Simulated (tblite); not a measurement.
**C2H6BCl (SMILES CBCCl): GFN2-xTB**

What is the vertical singlet–triplet gap of C2H6BCl at GFN2-xTB? 

Program for the calculation: tblite 0.8.0.

20 further runs of the same task are left out: 20 set aside as unsound or not needed.

### 1 The molecule

C2H6BCl: 10 atoms, total charge 0, spin state singlet. SMILES: `CBCCl`. Geometry: relaxed at GFN2-xTB. This is one conformer, not always the lowest.

Bond lengths: C1–B2 1.588 Å, B2–C3 1.569 Å, C3–Cl4 1.798 Å, C1–H5 1.088 Å, C1–H6 1.088 Å, C1–H7 1.089 Å, B2–H8 1.174 Å, C3–H9 1.084 Å, C3–H10 1.084 Å. Some angles: C1–B2–C3 119.9°, B2–C3–Cl4 75.0°, C1–B2–H8 120.6°, C3–B2–H8 118.6°, B2–C1–H5 112.4°, B2–C1–H6 113.5°, B2–C1–H7 109.5°, B2–C3–H9 122.5°, B2–C3–H10 121.9°, Cl4–C3–H9 108.6°.

### 2 Energy and forces at GFN2-xTB

script.py

```python
import json
import numpy as np
from tblite.interface import Calculator
from tblite.interface import symbols_to_numbers

geometry = """
C     -1.232570     0.282700    -0.474800
B      0.046050    -0.592020    -0.124270
C      1.152170    -0.013180     0.826620
Cl     1.765550     0.287190    -0.836620
H     -1.555620     0.151280    -1.505440
H     -1.088890     1.348200    -0.307620
H     -2.068290    -0.028190     0.150300
H      0.084520    -1.731560    -0.403120
H      1.862400    -0.645700     1.347200
H      1.034670     0.941260     1.327760
"""
lines = [l.split() for l in geometry.strip().splitlines()]
symbols = [l[0] for l in lines]
numbers = np.array(symbols_to_numbers(symbols))
positions = np.array([l[1:4] for l in lines], float) / 0.52917721

calculator = Calculator("GFN2-xTB", numbers, positions, charge=0, uhf=0)
calculator.set("accuracy", 0.1)
calculator.add("spin-polarization", 1.0)
wfn = calculator.singlepoint()

print(f"Energy: {wfn.get('energy'):.8f} Eh")
eps = np.atleast_2d(wfn.get("orbital-energies")) * 27.211386
occ = np.atleast_2d(wfn.get("orbital-occupations"))
filled = occ.sum(axis=0) if eps.shape[0] == 1 else occ[0]
homo = np.nonzero(filled > 0.5)[0].max()
print(f"HOMO {eps[0, homo]:.4f} eV")
if homo + 1 < eps.shape[1]:
    print(f"LUMO {eps[0, homo + 1]:.4f} eV, gap {eps[0, homo + 1] - eps[0, homo]:.4f} eV")
mu = wfn.get("dipole") * 2.541746
print(f"|mu|: {np.linalg.norm(mu):.4f} D, components " + " ".join(f"{c:.4f}" for c in mu))
q = wfn.get("charges")
g = wfn.get("gradient")
print("atom     charge      dE/dx        dE/dy        dE/dz   (Eh/bohr)")
for i, s in enumerate(symbols):
    print(f"{s:<2}{i + 1:<3} {q[i]:9.4f} {g[i, 0]:12.7f} {g[i, 1]:12.7f} {g[i, 2]:12.7f}")
print(f"gradient norm {np.linalg.norm(g):.6f} Eh/bohr")
out = {k: np.asarray(wfn.get(k)).tolist() for k in ("energy", "gradient", "charges", "dipole", "orbital-energies", "orbital-occupations")}
out.update(symbols=symbols, positions=(positions * 0.529177210903).tolist())
json.dump(out, open("results.json", "w"))
```

Launch:

```bash
$ python script.py
```

Standard output:

```text
------------------------------------------------------------
  cycle        total energy    energy error   density error
------------------------------------------------------------
      1     -13.04891116011  -1.3174432E+01   1.6849319E-01
      2     -13.09757614684  -4.8664987E-02   1.0431177E-01
      3     -13.09281026275   4.7658841E-03   3.5798930E-02
      4     -13.10427338305  -1.1463120E-02   1.3906277E-02
      5     -13.10632310376  -2.0497207E-03   7.2533940E-03
      6     -13.10663124744  -3.0814369E-04   2.5727613E-03
      7     -13.10674047851  -1.0923107E-04   1.5533323E-03
      8     -13.10674805939  -7.5808733E-06   1.0442377E-03
      9     -13.10673506283   1.2996557E-05   1.0585393E-03
     10     -13.10676489892  -2.9836092E-05   1.7321387E-04
     11     -13.10676530628  -4.0736018E-07   8.7839182E-05
     12     -13.10676551251  -2.0623302E-07   2.3562056E-05
     13     -13.10676550565   6.8607040E-09   2.1756956E-05
     14     -13.10676551728  -1.1621839E-08   3.2088633E-06
     15     -13.10676551734  -6.1486816E-11   2.4170243E-06
     16     -13.10676551748  -1.4015988E-10   4.7200449E-07
------------------------------------------------------------

 total:                                   0.017 sec
Energy: -13.10676552 Eh
HOMO -11.1763 eV
LUMO -4.8743 eV, gap 6.3020 eV
|mu|: 1.1673 D, components 0.5389 0.5834 0.8555
atom     charge      dE/dx        dE/dy        dE/dz   (Eh/bohr)
C 1     -0.1883   -0.0002148   -0.0000159   -0.0000243
B 2      0.2368    0.0001455    0.0000908   -0.0000818
C 3     -0.0646    0.0000288    0.0000391   -0.0000701
Cl4     -0.0848   -0.0002142   -0.0001089    0.0001590
H 5      0.0312    0.0000502   -0.0000139    0.0000978
H 6      0.0266    0.0000225    0.0000011   -0.0000236
H 7      0.0358    0.0001590    0.0000390   -0.0000444
H 8     -0.0953    0.0000226   -0.0000210   -0.0000354
H 9      0.0493   -0.0000057   -0.0000108    0.0000091
H 10     0.0533    0.0000062    0.0000004    0.0000136
gradient norm 0.000467 Eh/bohr
```

Run time: 0.35 s. Hardware: 1 thread of Intel Xeon at 2.50GHz (Skylake/Cascade Lake), shared host.

### 3 The triplet, same level

input.xyz

```xyz
10

C     -1.232570     0.282700    -0.474800
B      0.046050    -0.592020    -0.124270
C      1.152170    -0.013180     0.826620
Cl     1.765550     0.287190    -0.836620
H     -1.555620     0.151280    -1.505440
H     -1.088890     1.348200    -0.307620
H     -2.068290    -0.028190     0.150300
H      0.084520    -1.731560    -0.403120
H      1.862400    -0.645700     1.347200
H      1.034670     0.941260     1.327760
```

script.py

```python
import json
import numpy as np
from ase.io import read
from tblite.ase import TBLite
from ase.units import Debye

atoms = read("input.xyz")
start = atoms.get_positions()

atoms.calc = TBLite(
    method="GFN2-xTB",
    charge=0,
    multiplicity=3,
    accuracy=0.1,
    spin_polarization=1.0,
)
print(f"E: {atoms.get_potential_energy():.6f} eV")
print(f"Dipole: {np.linalg.norm(atoms.get_dipole_moment()) / Debye:.4f} D")
for a, q in zip(atoms, atoms.get_charges()):
    print(f"{a.symbol}{a.index + 1} {q:+.4f}")
print("Forces (eV/angstrom):")
for a, F in zip(atoms, atoms.get_forces()):
    print(f"{a.symbol:<2} {F[0]:11.6f} {F[1]:11.6f} {F[2]:11.6f}")
json.dump(dict(energy=atoms.get_potential_energy(), forces=atoms.get_forces().tolist(), dipole=atoms.get_dipole_moment().tolist(), charges=atoms.get_charges().tolist(),
               symbols=atoms.get_chemical_symbols(), start=start.tolist(), final=atoms.positions.tolist()), open("results.json", "w"))
```

Launch:

```bash
$ python script.py
```

Standard output:

```text
------------------------------------------------------------
  cycle        total energy    energy error   density error
------------------------------------------------------------
      1     -12.81649081141  -1.2942012E+01   1.8332537E-01
      2     -12.74595505011   7.0535761E-02   1.6548503E-01
      3     -12.69723626110   4.8718789E-02   1.1924094E-01
      4     -12.78676689919  -8.9530638E-02   1.2797801E-01
      5     -12.86946831932  -8.2701420E-02   7.6636692E-02
      6     -12.87568974602  -6.2214267E-03   5.9030261E-02
      7     -12.88333042858  -7.6406826E-03   5.2030582E-02
      8     -12.88414355848  -8.1312990E-04   4.6177233E-02
      9     -12.88113564444   3.0079140E-03   2.9680687E-02
     10     -12.88661339860  -5.4777542E-03   1.3904565E-02
     11     -12.88720502527  -5.9162668E-04   9.0140063E-03
     12     -12.88755985548  -3.5483021E-04   5.1998262E-03
     13     -12.88768323714  -1.2338166E-04   3.2759270E-03
     14     -12.88772226151  -3.9024370E-05   1.8256723E-03
     15     -12.88772460746  -2.3459547E-06   9.5122433E-04
     16     -12.88772905480  -4.4473346E-06   4.4318429E-04
     17     -12.88772908177  -2.6972486E-08   1.4475353E-04
     18     -12.88772922003  -1.3825786E-07   8.6689635E-05
     19     -12.88772923512  -1.5091194E-08   3.9286332E-05
     20     -12.88772923677  -1.6516690E-09   1.0310283E-05
     21     -12.88772923616   6.1110939E-10   8.2265022E-06
     22     -12.88772923692  -7.6434858E-10   2.5397614E-06
     23     -12.88772923691   1.2464696E-11   2.5825171E-06
     24     -12.88772923695  -3.5813130E-11   6.7201947E-07
------------------------------------------------------------

 total:                                   0.024 sec
E: -350.692975 eV
Dipole: 2.4627 D
C1 -0.1832
B2 +0.2459
C3 -0.0774
Cl4 -0.1047
H5 +0.0594
H6 +0.0354
H7 +0.0344
H8 -0.0992
H9 +0.0446
H10 +0.0448
Forces (eV/angstrom):
C     0.187463   -0.008967    0.690654
B    -1.603396   -0.877653   -3.234300
C     2.115818    1.265040    6.160395
Cl    0.685215    0.357403   -4.143403
H     0.087824   -0.083542   -0.084938
H    -0.011726    0.054274   -0.060920
H    -0.262153    0.041526   -0.016691
H    -0.021738   -0.117717    0.345570
H    -0.553068   -0.481808    0.184626
H    -0.624240   -0.148557    0.159007
```

Run time: 1.8 s. Hardware: 1 thread of Intel Xeon at 2.50GHz (Skylake/Cascade Lake), shared host.

### 4 What came out

At GFN2-xTB:

| quantity | value |
| --- | --- |
| singlet: total energy | -13.10677 Eh |
| singlet: dipole moment | 1.17 D |
| singlet: HOMO energy | -11.18 eV |
| singlet: LUMO energy | -4.87 eV |
| singlet: HOMO–LUMO gap | 6.30 eV |
| singlet: largest force on an atom | 0.015 eV/Å |
| triplet: total energy | -12.88773 Eh |
| triplet: dipole moment | 2.46 D |
| triplet: largest force on an atom | 6.635 eV/Å |
| vertical energy of the triplet above the singlet | 5.960 eV |

At this shape the triplet lies 5.96 eV (575 kJ/mol) above the singlet.
